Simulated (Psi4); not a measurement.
**UTPSS/def2-TZVP run of GaNH3 (SMILES [NH2][GaH])**

What is the vertical doublet–quartet gap of GaNH3 at UTPSS/def2-TZVP? 

Program for the calculation: Psi4 1.11.

2 further runs of the same task are left out: 1 that didn't finish, 1 set aside as unsound or not needed.

### Step 1. The system as given

The species is GaNH3 (5 atoms), meant as a doublet with charge 0. As SMILES, `[NH2][GaH]`. Geometry: relaxed at PBE0-D4/def2-TZVP. This is one conformer, not always the lowest.

Bond lengths: N1–Ga2 1.825 Å, N1–H3 1.008 Å, N1–H4 1.006 Å, Ga2–H5 1.594 Å. Angles: N1–Ga2–H5 116.9°, Ga2–N1–H3 123.8°, Ga2–N1–H4 124.3°, H3–N1–H4 111.9°.

### Step 2. A single-point energy at UTPSS/def2-TZVP

Input file gah3n.xyz:

```xyz
5
GaH3N
N     -0.211900    -0.684000     0.064700
Ga     0.815500     0.782900     0.417000
H     -0.946800    -0.701300    -0.625100
H     -0.115200    -1.569300     0.532000
H      0.508200     2.097900    -0.430100
```

Input file gah3n_ase.py:

```python
import numpy as np
from ase.calculators.psi4 import Psi4
from ase.io import read

a = read('gah3n.xyz')
calc = Psi4(atoms=a, method='tpss', basis='def2-TZVP', memory='2200MB', num_threads=1, charge=0, multiplicity=2, label='gah3n', reference='uks')
calc.psi4.set_options({'puream': True, 'e_convergence': 1e-09, 'd_convergence': 1e-08, 'scf_type': 'pk', 'dft_radial_points': 99, 'dft_spherical_points': 590, 'maxiter': 100})
a.calc = calc

print(f'energy: {a.get_potential_energy():.6f} eV')
```

The run is started by

```console
$ python gah3n_ase.py
```

gah3n.dat:

```text
[...]
  Running in c1 symmetry.
[...]
  Nuclear repulsion =   95.419926874908640
[...]
  Multiplicity = 2
[...]
  Nalpha       = 21
  Nbeta        = 20
[...]
    Number of basis functions: 97
[...]
   @UKS iter   1: -1979.15817711326781   -1.02571e+00   3.50394e-02 DIIS/ADIIS
[...]
   @UKS iter  15: -1981.40474033484907   -1.59162e-12   1.48317e-09 DIIS
[...]
   @S^2 Observed:                7.539863599E-01
[...]
    Orbital Energies [Eh]
    ---------------------
    Alpha Occupied:
       1A   -371.553945     2A    -45.440107     3A    -40.209589
       4A    -40.207564     5A    -40.205762     6A    -14.081423
       7A     -5.308110     8A     -3.612600     9A     -3.606726
      10A     -3.602496    11A     -0.782661    12A     -0.718306
      13A     -0.716850    14A     -0.713791    15A     -0.712462
      16A     -0.703612    17A     -0.438182    18A     -0.413276
      19A     -0.306899    20A     -0.224497    21A     -0.173323
    Alpha Virtual:
      22A     -0.057700    23A      0.005823    24A      0.059240
      25A      0.084061    26A      0.087545    27A      0.159865
[...]
  @UKS Final Energy: -1981.40474033484907
   => Energetics <=
    Nuclear Repulsion Energy =             95.4199268749086400
    One-Electron Energy =               -2950.0852005560209363
    Two-Electron Energy =                 956.3234438144124852
    DFT Exchange-Correlation Energy =     -83.0629104681489991
    Empirical Dispersion Energy =           0.0000000000000000
    VV10 Nonlocal Energy =                  0.0000000000000000
    Total Energy =                      -1981.4047403348490661
[...]
 Multipole Moments:
 ------------------------------------------------------------------------------------
     Multipole            Electronic (a.u.)      Nuclear  (a.u.)        Total (a.u.)
 ------------------------------------------------------------------------------------
 L = 1.  Multiply by 2.5417464519 to convert [e a0] to [Debye]
 Dipole X            :          3.3661897           -3.5661113           -0.1999216
 Dipole Y            :          2.9707456           -3.3622894           -0.3915438
 Dipole Z            :          1.9304018           -1.9542468           -0.0238450
 Magnitude           :                                                    0.4402770
[...]
```

The script printed:

```text
energy: -53916.769260 eV
```

Run time: 37 s. Hardware: 1 thread of AMD EPYC 9R45 (Zen 5), shared host; peak memory 1.3 GiB.

### Step 3. The quartet: energy and gradient at UTPSS/def2-TZVP

gah3n.xyz is that of step 2.

Input file run.py:

```python
import psi4

psi4.set_memory(2200000000)
psi4.set_num_threads(1)
psi4.set_output_file('output.dat', False)

with open('gah3n.xyz') as f:
    atoms = ''.join(f.readlines()[2:])
geom = psi4.geometry('0 4\n' + atoms + 'symmetry c1\nno_reorient\nno_com')

psi4.set_options({
    'basis': 'def2-TZVP',
    'reference': 'uks',
    'puream': True,
    'e_convergence': 1e-09,
    'd_convergence': 1e-08,
    'scf_type': 'pk',
    'dft_radial_points': 99,
    'dft_spherical_points': 590,
    'maxiter': 100,
})

e, wfn = psi4.gradient('TPSS', return_wfn=True)
print('gradient / Eh bohr^-1')
print(e.np.round(6))
print(f'energy = {wfn.energy():.10f} Eh')
```

The run is started by

```console
$ python run.py
```

output.dat:

```text
[...]
  Running in c1 symmetry.
[...]
  Nuclear repulsion =   95.419926874908640
[...]
  Multiplicity = 4
[...]
  Nalpha       = 22
  Nbeta        = 19
[...]
    Number of basis functions: 97
[...]
   @UKS iter   1: -1978.88862899251967   -7.56157e-01   3.56839e-02 ADIIS/DIIS
[...]
   @UKS iter  16: -1981.23443514048176   -5.45697e-12   9.29517e-09 DIIS
[...]
   @S^2 Observed:                3.755528452E+00
[...]
    Orbital Energies [Eh]
    ---------------------
    Alpha Occupied:
       1A   -371.530750     2A    -45.418068     3A    -40.186081
       4A    -40.185980     5A    -40.184727     6A    -14.246868
       7A     -5.286646     8A     -3.588492     9A     -3.585229
      10A     -3.583665    11A     -0.929778    12A     -0.702076
      13A     -0.697322    14A     -0.695991    15A     -0.692516
      16A     -0.690387    17A     -0.563650    18A     -0.488977
      19A     -0.406056    20A     -0.313856    21A     -0.166254
      22A     -0.080948
    Alpha Virtual:
      23A     -0.043508    24A      0.022588    25A      0.043075
[...]
  @UKS Final Energy: -1981.23443514048176
   => Energetics <=
    Nuclear Repulsion Energy =             95.4199268749086400
    One-Electron Energy =               -2949.3897130565655971
    Two-Electron Energy =                 955.7713548045071548
    DFT Exchange-Correlation Energy =     -83.0360037633317489
    Empirical Dispersion Energy =           0.0000000000000000
    VV10 Nonlocal Energy =                  0.0000000000000000
    Total Energy =                      -1981.2344351404817644
[...]
 Multipole Moments:
 ------------------------------------------------------------------------------------
     Multipole            Electronic (a.u.)      Nuclear  (a.u.)        Total (a.u.)
 ------------------------------------------------------------------------------------
 L = 1.  Multiply by 2.5417464519 to convert [e a0] to [Debye]
 Dipole X            :        -45.2483238           43.9236602           -1.3246635
 Dipole Y            :        -38.4554188           36.4890997           -1.9663191
 Dipole Z            :        -24.7183357           24.2956419           -0.4226938
 Magnitude           :                                                    2.4082803
[...]
  -Total Gradient:
     Atom            X                  Y                   Z
    ------   -----------------  -----------------  -----------------
       1        0.041831140485     0.054580055320     0.016610609093
       2       -0.058720354453    -0.079313702311    -0.022036499613
       3        0.014841274486     0.004377762334     0.012207339834
       4       -0.000321780271     0.015190544838    -0.006812087291
       5        0.002371206738     0.005165382483     0.000032137685
[...]
```

The script printed:

```text
gradient / Eh bohr^-1
[[ 4.1831e-02  5.4580e-02  1.6611e-02]
 [-5.8720e-02 -7.9314e-02 -2.2036e-02]
 [ 1.4841e-02  4.3780e-03  1.2207e-02]
 [-3.2200e-04  1.5191e-02 -6.8120e-03]
 [ 2.3710e-03  5.1650e-03  3.2000e-05]]
energy = -1981.2344351405 Eh
```

Run time: 45 s. Hardware: 1 thread of AMD EPYC 9R45 (Zen 5), shared host; peak memory 1.2 GiB.

### Step 4. Summary of results

At UTPSS/def2-TZVP:

```
                                        quantity           value
                           doublet: total energy  -1981.40474 Eh
                          doublet: dipole moment          1.12 D
     doublet: HOMO energy (highest over α and β)        -4.72 eV
      doublet: LUMO energy (lowest over α and β)        -3.18 eV
                                   doublet: ⟨S²⟩           0.754
                           quartet: total energy  -1981.23444 Eh
                          quartet: dipole moment          6.12 D
     quartet: HOMO energy (highest over α and β)        -2.20 eV
                                   quartet: ⟨S²⟩           3.756
               quartet: largest force on an atom      5.200 eV/Å
vertical energy of the quartet above the doublet        4.634 eV
```

What this shows: At this shape the quartet lies 4.63 eV (447 kJ/mol) above the doublet.
